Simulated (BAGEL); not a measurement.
# singlet C2H5FNSi+, step by step

Aim: a single-point energy (singlet C2H5FNSi+, HF/6-31G*), then a single-point energy (doublet C2H5FNSi, NEVPT2(3,3)/6-31G*), then a single-point energy (doublet C2H5FNSi, CASPT2(3,3)/6-31G*) of C2H5FNSi. 

The calculation is run with BAGEL 1.2.2.

3 further runs of the same task are left out: 3 set aside as unsound or not needed.

## 1. The system as given

C2H5FNSi+: 10 atoms, total charge +1, spin state singlet. SMILES of the parent species: `C=C[Si](N)F`. The C1–H6 distance was set to 1.738 Å, away from the relaxed value. That shape belongs to the parent species and isn't relaxed for this state. At this shape a bond of the SMILES string is far longer than usual.

Bond lengths: C1–C2 1.333 Å, C2–Si3 1.847 Å, Si3–N4 1.701 Å, Si3–F5 1.613 Å, C1–H7 1.086 Å, C2–H8 1.088 Å, N4–H9 1.005 Å, N4–H10 1.009 Å. Angles: C1–C2–Si3 123.0°, C2–Si3–N4 109.0°, C2–Si3–F5 107.0°, N4–Si3–F5 114.5°, C1–C2–H8 118.8°, Si3–C2–H8 118.1°, C2–C1–H7 121.6°, Si3–N4–H9 122.4°, Si3–N4–H10 121.7°, H9–N4–H10 112.4°. A long bond or contact: C1–H6 1.738 Å.

## 2. The energy at HF/6-31G(d) (density fitting with svp-jkfit, spherical functions) (run 1)

The input, hf.json:

```json
{ "bagel" : [

{
  "title" : "molecule",
  "basis" : "6-31gs.json",
  "df_basis" : "svp-jkfit",
  "angstrom" : true,
  "geometry" : [
    { "atom" : "C", "xyz" : [      -0.273813,       0.862983,      -0.613603 ] },
    { "atom" : "C", "xyz" : [      -0.209713,      -0.468617,      -0.588703 ] },
    { "atom" : "Si", "xyz" : [       1.130487,      -1.394817,       0.282097 ] },
    { "atom" : "N", "xyz" : [       1.624787,      -0.505217,       1.644997 ] },
    { "atom" : "F", "xyz" : [       0.551187,      -2.862517,       0.614597 ] },
    { "atom" : "H", "xyz" : [      -1.512500,       1.711600,      -1.489100 ] },
    { "atom" : "H", "xyz" : [       0.450587,       1.477183,      -0.086303 ] },
    { "atom" : "H", "xyz" : [      -0.943813,      -1.039717,      -1.153903 ] },
    { "atom" : "H", "xyz" : [       2.481087,      -0.700717,       2.134397 ] },
    { "atom" : "H", "xyz" : [       0.965387,       0.004683,       2.213197 ] }
  ]
},

{ "title" : "hf", "charge" : 1 },

{ "title" : "print", "file" : "orbitals.molden", "orbitals" : true }

]}
```

The basis set 6-31G* is read from a file made from the Basis Set Exchange's data (not shown).

On the command line:

```sh
$ BAGEL_NUM_THREADS=1 BAGEL hf.json > hf.out
```

Output:

```text
* using 1 threads per process

  ===============================================================
  ===============================================================

  *** Geometry ***

  { "atom" : "C", "xyz" : [     -0.517432,      1.630802,     -1.159542 ] },
  { "atom" : "C", "xyz" : [     -0.396300,     -0.885558,     -1.112487 ] },
  { "atom" : "Si", "xyz" : [      2.136311,     -2.635822,      0.533086 ] },
  { "atom" : "N", "xyz" : [      3.070402,     -0.954722,      3.108594 ] },
  { "atom" : "F", "xyz" : [      1.041592,     -5.409373,      1.161420 ] },
  { "atom" : "H", "xyz" : [     -2.858211,      3.234455,     -2.813991 ] },
  { "atom" : "H", "xyz" : [      0.851486,      2.791471,     -0.163089 ] },
  { "atom" : "H", "xyz" : [     -1.783548,     -1.964780,     -2.180561 ] },
  { "atom" : "H", "xyz" : [      4.688575,     -1.324163,      4.033426 ] },
  { "atom" : "H", "xyz" : [      1.824317,      0.008850,      4.182336 ] },

  Number of auxiliary basis functions:      522

  Since a DF basis is specified, we compute 2- and 3-index integrals:
    o Being stored without compression. Storage requirement is 0.029 GB

  Number of basis functions:       84
  Number of electrons      :       47

    * METHOD: MOLECULE                             0.25

  *** RHF ***

  === Nuclear Repulsion ===
   217.1263966919

      * DIIS with orbital gradients will be used.

  === RHF iteration (6-31gs.json) ===
      0       -520.81963030          0.02152425           0.07
      1       -520.99935499          0.01302864           0.07
      2       -521.08109359          0.00171329           0.07
      3       -521.08335746          0.00064360           0.07
      4       -521.08365236          0.00017621           0.07
      5       -521.08371036          0.00007648           0.07
      6       -521.08372308          0.00003679           0.06
      7       -521.08372617          0.00001397           0.06
      8       -521.08372654          0.00000453           0.06
      9       -521.08372657          0.00000222           0.07
     10       -521.08372657          0.00000085           0.07
     11       -521.08372657          0.00000034           0.07
     12       -521.08372657          0.00000016           0.07
     13       -521.08372657          0.00000008           0.07
     14       -521.08372657          0.00000004           0.07
     15       -521.08372657          0.00000002           0.07
     16       -521.08372657          0.00000001           0.07
     17       -521.08372657          0.00000000           0.07
    * SCF iteration converged.

    * Permanent dipole moment:
           (   -0.855453,    -0.991238,     0.340246) a.u.

    * METHOD: HF                                   1.40

    * METHOD: PRINT                                0.01

  ===============================================================
```

It took 1.8 s on 1 thread of Arm Neoverse V2, shared host; peak memory 0.15 GiB.

## 3. Doublet neutral C2H5FNSi: the energy at NEVPT2(3,3)/6-31G(d) (density fitting with svp-jkfit, spherical functions) (run 2)

The input, job.json:

```json
{ "bagel" : [

{
  "title" : "molecule",
  "basis" : "6-31gs.json",
  "df_basis" : "svp-jkfit",
  "angstrom" : true,
  "geometry" : [
    { "atom" : "C", "xyz" : [      -0.273813,       0.862983,      -0.613603 ] },
    { "atom" : "C", "xyz" : [      -0.209713,      -0.468617,      -0.588703 ] },
    { "atom" : "Si", "xyz" : [       1.130487,      -1.394817,       0.282097 ] },
    { "atom" : "N", "xyz" : [       1.624787,      -0.505217,       1.644997 ] },
    { "atom" : "F", "xyz" : [       0.551187,      -2.862517,       0.614597 ] },
    { "atom" : "H", "xyz" : [      -1.512500,       1.711600,      -1.489100 ] },
    { "atom" : "H", "xyz" : [       0.450587,       1.477183,      -0.086303 ] },
    { "atom" : "H", "xyz" : [      -0.943813,      -1.039717,      -1.153903 ] },
    { "atom" : "H", "xyz" : [       2.481087,      -0.700717,       2.134397 ] },
    { "atom" : "H", "xyz" : [       0.965387,       0.004683,       2.213197 ] }
  ]
},

{
  "title" : "hf",
  "charge" : 1
},

{
  "title" : "casscf",
  "nstate" : 1,
  "nact" : 3,
  "nclosed" : 22,
  "nspin" : 1,
  "active" : [22, 24, 25],
  "maxiter" : 200,
  "natocc" : true
},

{
  "title" : "nevpt2",
  "nstate" : 1,
  "nact" : 3,
  "nclosed" : 22,
  "nspin" : 1,
  "active" : [22, 24, 25],
  "maxiter" : 200,
  "natocc" : true,
  "ncore" : 9
},

{
  "title" : "print",
  "file" : "orbitals.molden",
  "orbitals" : true
}

]}
```

The basis set 6-31G* is read from a file made from the Basis Set Exchange's data (not shown).

On the command line:

```sh
$ BAGEL_NUM_THREADS=1 BAGEL job.json > job.out
```

Output:

```text
* using 1 threads per process

  ===============================================================
  ===============================================================

  *** Geometry ***

  { "atom" : "C", "xyz" : [     -0.517432,      1.630802,     -1.159542 ] },
  { "atom" : "C", "xyz" : [     -0.396300,     -0.885558,     -1.112487 ] },
  { "atom" : "Si", "xyz" : [      2.136311,     -2.635822,      0.533086 ] },
  { "atom" : "N", "xyz" : [      3.070402,     -0.954722,      3.108594 ] },
  { "atom" : "F", "xyz" : [      1.041592,     -5.409373,      1.161420 ] },
  { "atom" : "H", "xyz" : [     -2.858211,      3.234455,     -2.813991 ] },
  { "atom" : "H", "xyz" : [      0.851486,      2.791471,     -0.163089 ] },
  { "atom" : "H", "xyz" : [     -1.783548,     -1.964780,     -2.180561 ] },
  { "atom" : "H", "xyz" : [      4.688575,     -1.324163,      4.033426 ] },
  { "atom" : "H", "xyz" : [      1.824317,      0.008850,      4.182336 ] },

  Number of auxiliary basis functions:      522

  Since a DF basis is specified, we compute 2- and 3-index integrals:
    o Being stored without compression. Storage requirement is 0.029 GB

  Number of basis functions:       84
  Number of electrons      :       47

    * METHOD: MOLECULE                             0.25

  *** RHF ***

  === Nuclear Repulsion ===
   217.1263966919

      * DIIS with orbital gradients will be used.

  === RHF iteration (6-31gs.json) ===
      0       -520.81963030          0.02152425           0.07
      1       -520.99935499          0.01302864           0.06
      2       -521.08109359          0.00171329           0.07
      3       -521.08335746          0.00064360           0.07
      4       -521.08365236          0.00017621           0.06
      5       -521.08371036          0.00007648           0.07
      6       -521.08372308          0.00003679           0.07
      7       -521.08372617          0.00001397           0.06
      8       -521.08372654          0.00000453           0.06
      9       -521.08372657          0.00000222           0.06
     10       -521.08372657          0.00000085           0.07
     11       -521.08372657          0.00000034           0.07
     12       -521.08372657          0.00000016           0.06
     13       -521.08372657          0.00000008           0.07
     14       -521.08372657          0.00000004           0.07
     15       -521.08372657          0.00000002           0.07
     16       -521.08372657          0.00000001           0.07
     17       -521.08372657          0.00000000           0.07
    * SCF iteration converged.

    * Permanent dipole moment:
           (   -0.855453,    -0.991238,     0.340246) a.u.

    * METHOD: HF                                   1.37

  ---------------------------
      CASSCF calculation
  ---------------------------

    ==== Active orbitals : =====
         Orbital 22
         Orbital 24
         Orbital 25
    ============================

    * nstate   :      1
    * nclosed  :     22
    * nact     :      3
    * nvirt    :     59
  === CASSCF iteration (6-31gs.json) ===

    * Using the second-order algorithm

      0  0      -521.34335884     1.23e-02      0.03

      1  0      -521.40326462     1.84e-03      0.36

      2  0      -521.40627980     2.86e-04      0.37

      3  0      -521.40631940     6.86e-05      0.40

      4  0      -521.40632071     1.63e-05      0.39

      5  0      -521.40632078     3.89e-06      0.40

      6  0      -521.40632078     9.35e-07      0.40

      7  0      -521.40632079     2.25e-07      0.37

      8  0      -521.40632079     5.40e-08      0.36

      9  0      -521.40632079     1.30e-08      0.33

     10  0      -521.40632079     3.11e-09      0.29

    * Second-order optimization converged. *

     guess   0:   closed 1..                  open .1.

  === FCI iteration ===

      0  0      -521.36415054     5.65e-02      0.00
      1  0      -521.40623512     2.58e-03      0.00
      2  0      -521.40631605     5.50e-04      0.00
      3  0      -521.40632061     6.56e-05      0.00
      4  0      -521.40632077     2.14e-05      0.00
      5  0      -521.40632079     5.22e-07      0.00
      6  0      -521.40632079     2.01e-08      0.00
      7  0 *    -521.40632079     1.74e-15      0.00

     * ci vector, state   0, <S^2> = 0.7500
       2a.    -0.9703491807
       .a2    -0.2403631506

    * METHOD: CASSCF                               3.87

    * freezing 9 orbitals

  === DF-NEVPT2 calculation ===

    * 3-index integral transformation done
    * assembly done

      NEVPT2 correlation energy:   -0.6307993231      0.19

          (+0)     -0.5499083745
          (+0)'    -0.0155198394
          (+1)     -0.0211179326
          (+1)'    -0.0001951990
          (+2)     -0.0003735568
          (-1)     -0.0406886103
          (-1)'    -0.0003828413
          (-2)     -0.0026129692

      NEVPT2 total energy:       -522.0371201083

    * METHOD: NEVPT2                               0.33

    * METHOD: PRINT                                0.01

  ===============================================================
```

Wall time 6 s (1 thread of Arm Neoverse V2, shared host); peak memory 0.15 GiB.

## 4. Doublet neutral C2H5FNSi: a single-point energy at CASPT2(3,3)/6-31G(d) (density fitting with svp-jkfit, spherical functions) (run 3)

The input, caspt2.json:

```json
{ "bagel" : [

{
  "title" : "molecule",
  "basis" : "6-31gs.json",
  "df_basis" : "svp-jkfit",
  "angstrom" : true,
  "geometry" : [
    { "atom" : "C", "xyz" : [      -0.273813,       0.862983,      -0.613603 ] },
    { "atom" : "C", "xyz" : [      -0.209713,      -0.468617,      -0.588703 ] },
    { "atom" : "Si", "xyz" : [       1.130487,      -1.394817,       0.282097 ] },
    { "atom" : "N", "xyz" : [       1.624787,      -0.505217,       1.644997 ] },
    { "atom" : "F", "xyz" : [       0.551187,      -2.862517,       0.614597 ] },
    { "atom" : "H", "xyz" : [      -1.512500,       1.711600,      -1.489100 ] },
    { "atom" : "H", "xyz" : [       0.450587,       1.477183,      -0.086303 ] },
    { "atom" : "H", "xyz" : [      -0.943813,      -1.039717,      -1.153903 ] },
    { "atom" : "H", "xyz" : [       2.481087,      -0.700717,       2.134397 ] },
    { "atom" : "H", "xyz" : [       0.965387,       0.004683,       2.213197 ] }
  ]
},

{
  "title" : "hf",
  "charge" : 1
},

{
  "title" : "casscf",
  "nstate" : 1,
  "nact" : 3,
  "nclosed" : 22,
  "nspin" : 1,
  "active" : [22, 24, 25],
  "maxiter" : 200,
  "natocc" : true
},

{
  "title" : "print",
  "file" : "orbitals.molden",
  "orbitals" : true
},

{
  "title" : "smith",
  "method" : "caspt2",
  "ms" : true,
  "xms" : true,
  "sssr" : true,
  "shift" : 0.2,
  "shift_imag" : true,
  "ncore" : 9
}

]}
```

The basis set 6-31G* is read from a file made from the Basis Set Exchange's data (not shown).

On the command line:

```sh
$ BAGEL_NUM_THREADS=1 BAGEL caspt2.json > caspt2.out
```

Output:

```text
* using 1 threads per process

  ===============================================================
  ===============================================================

  *** Geometry ***

  { "atom" : "C", "xyz" : [     -0.517432,      1.630802,     -1.159542 ] },
  { "atom" : "C", "xyz" : [     -0.396300,     -0.885558,     -1.112487 ] },
  { "atom" : "Si", "xyz" : [      2.136311,     -2.635822,      0.533086 ] },
  { "atom" : "N", "xyz" : [      3.070402,     -0.954722,      3.108594 ] },
  { "atom" : "F", "xyz" : [      1.041592,     -5.409373,      1.161420 ] },
  { "atom" : "H", "xyz" : [     -2.858211,      3.234455,     -2.813991 ] },
  { "atom" : "H", "xyz" : [      0.851486,      2.791471,     -0.163089 ] },
  { "atom" : "H", "xyz" : [     -1.783548,     -1.964780,     -2.180561 ] },
  { "atom" : "H", "xyz" : [      4.688575,     -1.324163,      4.033426 ] },
  { "atom" : "H", "xyz" : [      1.824317,      0.008850,      4.182336 ] },

  Number of auxiliary basis functions:      522

  Since a DF basis is specified, we compute 2- and 3-index integrals:
    o Being stored without compression. Storage requirement is 0.029 GB

  Number of basis functions:       84
  Number of electrons      :       47

    * METHOD: MOLECULE                             0.25

  *** RHF ***

  === Nuclear Repulsion ===
   217.1263966919

      * DIIS with orbital gradients will be used.

  === RHF iteration (6-31gs.json) ===
      0       -520.81963030          0.02152425           0.07
      1       -520.99935499          0.01302864           0.07
      2       -521.08109359          0.00171329           0.07
      3       -521.08335746          0.00064360           0.07
      4       -521.08365236          0.00017621           0.07
      5       -521.08371036          0.00007648           0.07
      6       -521.08372308          0.00003679           0.06
      7       -521.08372617          0.00001397           0.06
      8       -521.08372654          0.00000453           0.06
      9       -521.08372657          0.00000222           0.06
     10       -521.08372657          0.00000085           0.06
     11       -521.08372657          0.00000034           0.07
     12       -521.08372657          0.00000016           0.06
     13       -521.08372657          0.00000008           0.06
     14       -521.08372657          0.00000004           0.07
     15       -521.08372657          0.00000002           0.07
     16       -521.08372657          0.00000001           0.07
     17       -521.08372657          0.00000000           0.07
    * SCF iteration converged.

    * Permanent dipole moment:
           (   -0.855453,    -0.991238,     0.340246) a.u.

    * METHOD: HF                                   1.35

  ---------------------------
      CASSCF calculation
  ---------------------------

    ==== Active orbitals : =====
         Orbital 22
         Orbital 24
         Orbital 25
    ============================

    * nstate   :      1
    * nclosed  :     22
    * nact     :      3
    * nvirt    :     59
  === CASSCF iteration (6-31gs.json) ===

    * Using the second-order algorithm

      0  0      -521.34335884     1.23e-02      0.03

      1  0      -521.40326462     1.84e-03      0.39

      2  0      -521.40627980     2.86e-04      0.38

      3  0      -521.40631940     6.86e-05      0.40

      4  0      -521.40632071     1.63e-05      0.40

      5  0      -521.40632078     3.89e-06      0.39

      6  0      -521.40632078     9.35e-07      0.40

      7  0      -521.40632079     2.25e-07      0.38

      8  0      -521.40632079     5.40e-08      0.36

      9  0      -521.40632079     1.30e-08      0.32

     10  0      -521.40632079     3.11e-09      0.29

    * Second-order optimization converged. *

     guess   0:   closed 1..                  open .1.

  === FCI iteration ===

      0  0      -521.36415054     5.65e-02      0.00
      1  0      -521.40623512     2.58e-03      0.00
      2  0      -521.40631605     5.50e-04      0.00
      3  0      -521.40632061     6.56e-05      0.00
      4  0      -521.40632077     2.14e-05      0.00
      5  0      -521.40632079     5.22e-07      0.00
      6  0      -521.40632079     2.01e-08      0.00
      7  0 *    -521.40632079     1.74e-15      0.00

     * ci vector, state   0, <S^2> = 0.7500
       2a.    -0.9703491807
       .a2    -0.2403631506

    * METHOD: CASSCF                               3.92

    * METHOD: PRINT                                0.01

  === SMITH program ===

    * freezing 9 orbitals

    * Approximate memory requirement for SMITH calulation per MPI process:
      o Storage requirement for T-amplitude, lambda, and residual is 0.03 GB
      o Storage requirement for MO integrals is 0.01 GB
    * Calculating and saving rdm4f

    * Zeroth order energy : state  0       -0.9020104658

    * CASPT2 iteration is performed using orthogonal basis

      -------------------------------------------  CASPT2 iteration  ---------------------------------------------------
       #      aibj      arbs      arbi      airj      risj      airs      arst      rist         Etot      error   time
      ------------------------------------------------------------------------------------------------------------------

       0  -0.54835  -0.00323  -0.04342  -0.02309  -0.00055  -0.01448  -0.00043  -0.00022   -0.6337800  0.0009904   0.09
       1  -0.54845  -0.00325  -0.04350  -0.02323  -0.00058  -0.01470  -0.00044  -0.00023   -0.6343705  0.0001437   0.08
       2  -0.54845  -0.00325  -0.04349  -0.02323  -0.00058  -0.01470  -0.00045  -0.00023   -0.6343848  0.0000251   0.08
       3  -0.54845  -0.00325  -0.04349  -0.02323  -0.00058  -0.01470  -0.00045  -0.00023   -0.6343851  0.0000047   0.08
       4  -0.54845  -0.00325  -0.04349  -0.02323  -0.00058  -0.01470  -0.00045  -0.00023   -0.6343851  0.0000008   0.09

      ------------------------------------------------------------------------------------------------------------------

    * CASPT2 energy : state  0     -522.0440961443
        w/o shift correction       -522.0407059217
        reference weight              0.8282701733

    * METHOD: SMITH                                0.68

  ===============================================================
```

Run time: 6.6 s. Hardware: 1 thread of Arm Neoverse V2, shared host; peak memory 0.22 GiB.

## 5. Outcome

| quantity | value |
| --- | --- |
| run 1, HF/6-31G*: total energy | -521.08373 Eh |
| run 1, HF/6-31G*: HOMO energy | -16.08 eV |
| run 1, HF/6-31G*: LUMO energy | -6.54 eV |
| run 1, HF/6-31G*: HOMO–LUMO gap | 9.54 eV |
| doublet neutral C2H5FNSi, run 2: total energy | -522.03712 Eh |
| doublet neutral C2H5FNSi, run 3: total energy | -522.04410 Eh |
